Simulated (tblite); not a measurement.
**One shape, several levels: BHIF (SMILES FBI)**

Wanted: a comparison of 3 runs (GFN2-xTB, GFN1-xTB, IPEA1-xTB) of BHIF. 

Program for the calculation: tblite 0.8.0.

1 further run of the same task is left out (set aside as unsound or not needed).

**1. The system as given**

BHIF: 4 atoms, total charge 0, spin state singlet. SMILES: `FBI`. Geometry: relaxed at GFN2-xTB.

Bond lengths: F1–B2 1.302 Å, B2–I3 2.094 Å, B2–H4 1.169 Å. Angles: F1–B2–I3 118.9°, F1–B2–H4 118.9°, I3–B2–H4 122.2°.

**2. A calculation of the kind “dissociation” at GFN2-xTB (run 1)**

File xtb_job.py:

```python
import json
import numpy as np
from tblite.interface import Calculator

symbols = ["F", "B", "I", "H"]
numbers = np.array([9, 5, 53, 1])
positions = np.array([
    [-0.225070, 0.928290, -1.003650],
    [-0.202250, 0.058730, -0.035150],
    [1.638230, -0.734650, 0.571220],
    [-1.210910, -0.252370, 0.467580],
]) / 0.52917721  # angstrom to bohr

def run(atoms, charge, uhf):
    calc = Calculator("GFN2-xTB", numbers[atoms], positions[atoms], charge=charge, uhf=uhf)
    calc.set("verbosity", 0)
    return calc.singlepoint()

sp = run(list(range(len(numbers))), 0, 0)
a, b = [1, 2, 3], [0]  # atoms on either side of the bond
channels = [[0, 1, 0, 1], [1, 0, -1, 0], [-1, 0, 1, 0]]  # charge and unpaired electrons of a, then of b
print(f"whole molecule: E = {sp.get('energy'):.8f} Eh")
print("fragment a:", " ".join(symbols[i] for i in a), "  fragment b:", " ".join(symbols[i] for i in b))
de = []
for qa, na, qb, nb in channels:
    ea, eb = run(a, qa, na).get("energy"), run(b, qb, nb).get("energy")
    de.append(float(ea + eb - sp.get("energy")))
    print(f"a({qa:+d}, {na}) + b({qb:+d}, {nb}): E(a) = {ea:.6f}, E(b) = {eb:.6f} Eh, snapping energy {de[-1] * 27.211386:.3f} eV")
out = {k: np.asarray(sp.get(k)).tolist() for k in ("energy", "gradient", "charges", "dipole", "orbital-energies", "orbital-occupations")}
out.update(symbols=symbols, positions=(positions * 0.529177210903).tolist(), snap=de)
json.dump(out, open("results.json", "w"))
```

Launch:

```sh
$ python xtb_job.py
```

Log:

```text
whole molecule: E = -10.36740209 Eh
fragment a: B I H   fragment b: F
a(+0, 1) + b(+0, 1): E(a) = -5.482988, E(b) = -4.619340 Eh, snapping energy 7.213 eV
a(+1, 0) + b(-1, 0): E(a) = -5.003995, E(b) = -4.909636 Eh, snapping energy 12.348 eV
a(-1, 0) + b(+1, 0): E(a) = -5.638255, E(b) = -3.708371 Eh, snapping energy 27.777 eV
```

It took 0.28 s on 1 thread of Intel Xeon at 2.50GHz (Skylake/Cascade Lake), shared host.

**3. A calculation of the kind “dissociation” at GFN1-xTB (run 2)**

File calc.py:

```python
import json
import numpy as np
from tblite.interface import Calculator

symbols = ["F", "B", "I", "H"]
numbers = np.array([9, 5, 53, 1])
positions = np.array([  # bohr
    [-0.425321, 1.754214, -1.896624],
    [-0.382197, 0.110984, -0.066424],
    [3.095806, -1.388287, 1.079449],
    [-2.288288, -0.476910, 0.883598],
])

def run(atoms, charge, uhf):
    tb = Calculator("GFN1-xTB", numbers[atoms], positions[atoms], charge=charge, uhf=uhf)
    tb.set("verbosity", 0)
    return tb.singlepoint()

res = run(list(range(len(numbers))), 0, 0)
a, b = [1, 2, 3], [0]  # atoms on either side of the bond
channels = [[0, 1, 0, 1], [1, 0, -1, 0], [-1, 0, 1, 0]]  # charge and unpaired electrons of a, then of b
print(f"whole molecule: E = {res.get('energy'):.8f} Eh")
print("fragment a:", " ".join(symbols[i] for i in a), "  fragment b:", " ".join(symbols[i] for i in b))
de = []
for qa, na, qb, nb in channels:
    ea, eb = run(a, qa, na).get("energy"), run(b, qb, nb).get("energy")
    de.append(float(ea + eb - res.get("energy")))
    print(f"a({qa:+d}, {na}) + b({qb:+d}, {nb}): E(a) = {ea:.6f}, E(b) = {eb:.6f} Eh, snapping energy {de[-1] * 27.211386:.3f} eV")
out = {k: np.asarray(res.get(k)).tolist() for k in ("energy", "gradient", "charges", "dipole", "orbital-energies", "orbital-occupations")}
out.update(symbols=symbols, positions=(positions * 0.529177210903).tolist(), snap=de)
json.dump(out, open("results.json", "w"))
```

Launch:

```sh
$ python calc.py
```

Log:

```text
whole molecule: E = -11.07861618 Eh
fragment a: B I H   fragment b: F
a(+0, 1) + b(+0, 1): E(a) = -5.804072, E(b) = -4.996945 Eh, snapping energy 7.554 eV
a(+1, 0) + b(-1, 0): E(a) = -5.328592, E(b) = -5.322297 Eh, snapping energy 11.639 eV
a(-1, 0) + b(+1, 0): E(a) = -5.981855, E(b) = -3.948610 Eh, snapping energy 31.243 eV
```

Wall time 0.23 s (1 thread of Intel Xeon at 2.50GHz (Skylake/Cascade Lake), shared host).

**4. A calculation of the kind “dissociation” at IPEA1-xTB (run 3)**

File start.xyz:

```xyz
4

F     -0.225070     0.928290    -1.003650
B     -0.202250     0.058730    -0.035150
I      1.638230    -0.734650     0.571220
H     -1.210910    -0.252370     0.467580
```

File xtb_job.py:

```python
"""IPEA1-xTB bond snapping energies"""
import json
import numpy as np
from tblite.interface import Calculator
from tblite.interface import symbols_to_numbers

symbols = list(map(str, np.loadtxt("start.xyz", skiprows=2, usecols=0, dtype=str, ndmin=1)))
numbers = np.array(symbols_to_numbers(symbols))
positions = np.loadtxt("start.xyz", skiprows=2, usecols=(1, 2, 3), ndmin=2) / 0.529177210903

def run(atoms, charge, uhf):
    calc = Calculator("IPEA1-xTB", numbers[atoms], positions[atoms], charge=charge, uhf=uhf)
    calc.set("verbosity", 0)
    return calc.singlepoint()

result = run(list(range(len(numbers))), 0, 0)
a, b = [0, 1, 3], [2]  # atoms on either side of the bond
channels = [[0, 1, 0, 1], [1, 0, -1, 0], [-1, 0, 1, 0]]  # charge and unpaired electrons of a, then of b
print(f"whole molecule: E = {result.get('energy'):.8f} Eh")
print("fragment a:", " ".join(symbols[i] for i in a), "  fragment b:", " ".join(symbols[i] for i in b))
de = []
for qa, na, qb, nb in channels:
    ea, eb = run(a, qa, na).get("energy"), run(b, qb, nb).get("energy")
    de.append(float(ea + eb - result.get("energy")))
    print(f"a({qa:+d}, {na}) + b({qb:+d}, {nb}): E(a) = {ea:.6f}, E(b) = {eb:.6f} Eh, snapping energy {de[-1] * 2625.4996:.3f} kJ/mol")
out = {k: np.asarray(result.get(k)).tolist() for k in ("energy", "gradient", "charges", "dipole", "orbital-energies", "orbital-occupations")}
out.update(symbols=symbols, positions=(positions * 0.529177210903).tolist(), snap=de)
json.dump(out, open("results.json", "w"))
```

Launch:

```sh
$ python xtb_job.py
```

Log:

```text
whole molecule: E = -11.57565850 Eh
fragment a: F B H   fragment b: I
a(+0, 1) + b(+0, 1): E(a) = -7.434530, E(b) = -3.885757 Eh, snapping energy 670.477 kJ/mol
a(+1, 0) + b(-1, 0): E(a) = -6.909163, E(b) = -4.043593 Eh, snapping energy 1635.432 kJ/mol
a(-1, 0) + b(+1, 0): E(a) = -7.649301, E(b) = -3.227644 Eh, snapping energy 1834.473 kJ/mol
```

Run time: 0.27 s. Hardware: 1 thread of Intel Xeon at 2.50GHz (Skylake/Cascade Lake), shared host.

**5. The series**

```csv
run,level,fragment atoms,energy (Eh),dipole moment (D),HOMO energy (eV),LUMO energy (eV),wall time
1,GFN2-xTB,"((2, 3, 4), (1))",-10.367402,3.34,-11.88,-7.78,0.28 s
2,GFN1-xTB,"((2, 3, 4), (1))",-11.078616,0.97,-11.45,-6.98,0.23 s
3,IPEA1-xTB,"((1, 2, 4), (3))",-11.575659,0.94,-12.11,-6.98,0.27 s
```

**6. What came out**

| quantity | value |
| --- | --- |
| run 3: total energy | -11.57566 Eh |
| run 3: dipole moment | 0.94 D |
| run 3: HOMO energy | -12.11 eV |
| run 3: LUMO energy | -6.98 eV |
| run 3: HOMO–LUMO gap | 5.13 eV |
| run 3: largest force on an atom | 0.926 eV/Å |

What this shows: The dipole moment (its size) runs from 0.94 D (IPEA1-xTB) to 3.34 D (GFN2-xTB). The HOMO–LUMO gap runs from 4.09 eV (GFN2-xTB) to 5.13 eV (IPEA1-xTB). Force-field and semi-empirical energies have zeros of their own, so their totals don't compare. All runs together took 0.78 s, the longest 0.28 s.
